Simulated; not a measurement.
**SiHCl2O2 (SMILES [O][Si](O)(Cl)Cl) at RPA@PBE/cc-pVDZ**

Aim: the energy change on altering one bond length of SiHCl2O2 at RPA@PBE/cc-pVDZ, from 2 runs. 

The results are computed with an electronic-structure code.

58 further runs of the same task are left out: 7 that didn't finish, 51 set aside as unsound or not needed. Runs told in other sessions of the task aren't counted.

## (1) The structure to begin with

The species is SiHCl2O2 (6 atoms), meant as a doublet with charge 0. SMILES: `[O][Si](O)(Cl)Cl`. Geometry: relaxed at PBE0-D4/def2-TZVP. This is one conformer, not always the lowest.

Bond lengths: O1–Si2 1.648 Å, Si2–O3 1.616 Å, Si2–Cl4 2.015 Å, Si2–Cl5 2.031 Å, O3–H6 0.960 Å. Angles: O1–Si2–O3 113.7°, O1–Si2–Cl4 113.2°, O1–Si2–Cl5 98.7°, O3–Si2–Cl4 105.7°, O3–Si2–Cl5 114.0°, Cl4–Si2–Cl5 111.7°, Si2–O3–H6 117.6°.

## (2) A single-point energy at RPA@PBE/cc-pVDZ

The input, job.yaml:

```yaml
crystal:
  periodic: [false, false, false]
  atoms:
    - symbol: O
      position_ang: [-1.226100, 0.180900, 1.211600]
    - symbol: Si
      position_ang: [-0.270900, 0.041200, -0.123700]
    - symbol: O
      position_ang: [1.051900, -0.855800, 0.114900]
    - symbol: Cl
      position_ang: [-1.218400, -0.789200, -1.696000]
    - symbol: Cl
      position_ang: [0.111400, 2.012000, -0.434200]
    - symbol: H
      position_ang: [1.594100, -0.653200, 0.881200]
basis:
  gaussian:
    orbitals: cc-pVDZ
total_charge: 0
magnetization:
  spin_polarized: true
  initial_magnetization: 1
hamiltonian:
  xc: {name: PBE}
correlation:
  method: rpa
  frozen_orbitals: {Cl: 5, H: 0, O: 1, Si: 5}
accuracy: high
```

The run is started by

```console
$ dft run job.yaml --threads 1 --pin off --max-ram 3480MiB --events-out events.jsonl --progress --plain --runs-dir runs
```

What it wrote:

```text
Warning: RAYON_NUM_THREADS=1 ignored (pool sized by the plan → 1); use --threads N
Functional definition: PBE
  name "PBE"
  parameter kappa = 0.804
  parameter beta = 0.06672455060314922
  exchange = pbe_x(kappa = kappa, mu = beta*pi^2/3)
  correlation = pbe_c(beta = beta)
1913 factors; integrals over basis functions are off by at most 3.6e-9 eV
mean field evaluation 1: about -37000.6697 eV, gradient 6.1e1 eV
mean field evaluation 2: about -37000.6650 eV, gradient 6.1e1 eV
mean field evaluation 4: about -36997.8538 eV, gradient 6.0e1 eV
mean field evaluation 8: about -37017.4991 eV, gradient 2.3e0 eV
mean field evaluation 16: about -37017.5327 eV, gradient 1.4e-2 eV
mean field evaluation 32: about -37017.5327 eV, gradient 6.8e-8 eV
mean field evaluation 64: about -36985.9250 eV, gradient 4.6e1 eV
mean field evaluation 96: about -37017.4704 eV, gradient 5.0e-1 eV
mean field -37017.53271583 eV, -1360.3692359220 hartree, gradient 6.8e-8 eV, S^2 0.752377; 6 other end points of the search recorded, 0 dependent functions left out
17 core orbitals not correlated: weight in the atoms' cores, before any rotation towards them, 1.000 or more for the frozen orbitals, at most 0.000 for the correlated occupied ones
reference -36961.83930614 eV, -1358.3225408660 hartree; 16, 15 occupied and 54, 55 virtual orbitals, 1913 factors
Total energy: -36991.35800048 eV, -1359.4073328747 hartree
```

Wall time 30 s (1 thread of Arm Neoverse V2, shared host); peak memory 0.41 GiB.

## (3) The distorted shape at the same level

The input, molecule.yaml:

```yaml
basis:
  gaussian:
    orbitals: cc-pVDZ
crystal:
  periodic: [false, false, false]
  atoms:
    - {symbol: O, position_ang: [-0.089089, 1.177390, 3.098379]}
    - {symbol: Si, position_ang: [0.866111, 1.037690, 1.763079]}
    - {symbol: O, position_ang: [2.188911, 0.140690, 2.001679]}
    - {symbol: Cl, position_ang: [-1.218400, -0.789200, -1.696000]}
    - {symbol: Cl, position_ang: [1.248411, 3.008490, 1.452579]}
    - {symbol: H, position_ang: [2.731111, 0.343290, 2.767979]}
magnetization:
  spin_polarized: true
  initial_magnetization: 1
hamiltonian:
  xc: {name: PBE}
correlation:
  method: rpa
  frozen_orbitals: {Cl: 5, H: 0, O: 1, Si: 5}
accuracy: high
```

The run is started by

```console
$ dft run molecule.yaml --threads 1 --pin off --max-ram 3480MiB --events-out events.jsonl --progress --plain --runs-dir runs
```

What it wrote:

```text
Warning: RAYON_NUM_THREADS=1 ignored (pool sized by the plan → 1); use --threads N
[... 6 set-up lines as earlier in the session ...]
1838 factors; integrals over basis functions are off by at most 3.4e-9 eV
mean field evaluation 1: about -36999.2511 eV, gradient 6.0e1 eV
mean field evaluation 2: about -36999.2462 eV, gradient 6.0e1 eV
mean field evaluation 4: about -37001.9279 eV, gradient 5.0e1 eV
mean field evaluation 8: about -37006.9606 eV, gradient 2.6e1 eV
mean field evaluation 16: about -37013.9750 eV, gradient 4.0e-1 eV
mean field evaluation 32: about -37013.9987 eV, gradient 5.3e-3 eV
mean field evaluation 64: about -37008.4710 eV, gradient 1.7e1 eV
mean field evaluation 96: about -37013.9987 eV, gradient 1.7e-3 eV
mean field evaluation 128: about -37013.8587 eV, gradient 2.9e0 eV
mean field evaluation 160: about -37013.9985 eV, gradient 4.4e-2 eV
mean field evaluation 192: about -37013.9964 eV, gradient 1.4e-1 eV
mean field evaluation 224: about -37000.6129 eV, gradient 3.9e1 eV
mean field evaluation 256: about -37013.9879 eV, gradient 2.6e-1 eV
mean field -37013.99869160 eV, -1360.2393629269 hartree, gradient 4.7e-10 eV, S^2 0.765047; 11 other end points of the search recorded, 0 dependent functions left out
17 core orbitals not correlated: weight in the atoms' cores, before any rotation towards them, 1.000 or more for the frozen orbitals, at most 0.000 for the correlated occupied ones
reference -36955.98090712 eV, -1358.1072486730 hartree; 16, 15 occupied and 54, 55 virtual orbitals, 1838 factors
Total energy: -36988.46314092 eV, -1359.3009487480 hartree
```

It took 1.9 min on 1 thread of Arm Neoverse V2, shared host; peak memory 0.44 GiB.

## (4) Outcome

Level: RPA@PBE/cc-pVDZ, 17 core orbitals frozen.

```
                                                           quantity           value
                                          first shape: total energy  -1359.40733 Eh
                      first shape: RPA correlation energy (valence)     -1084.8 mEh
                     first shape: ⟨S²⟩ of the reference determinant           0.752
                                      distorted shape: total energy  -1359.30095 Eh
                  distorted shape: RPA correlation energy (valence)     -1193.7 mEh
                 distorted shape: ⟨S²⟩ of the reference determinant           0.765
energy change with the Si2–Cl4 bond stretched from 2.015 to 4.433 Å        2.895 eV
```

In words: With the Si2–Cl4 bond stretched from 2.015 to 4.433 Å the energy rises by 2.89 eV (279 kJ/mol). The first shape isn't relaxed at this level, so the change isn't measured from a minimum.
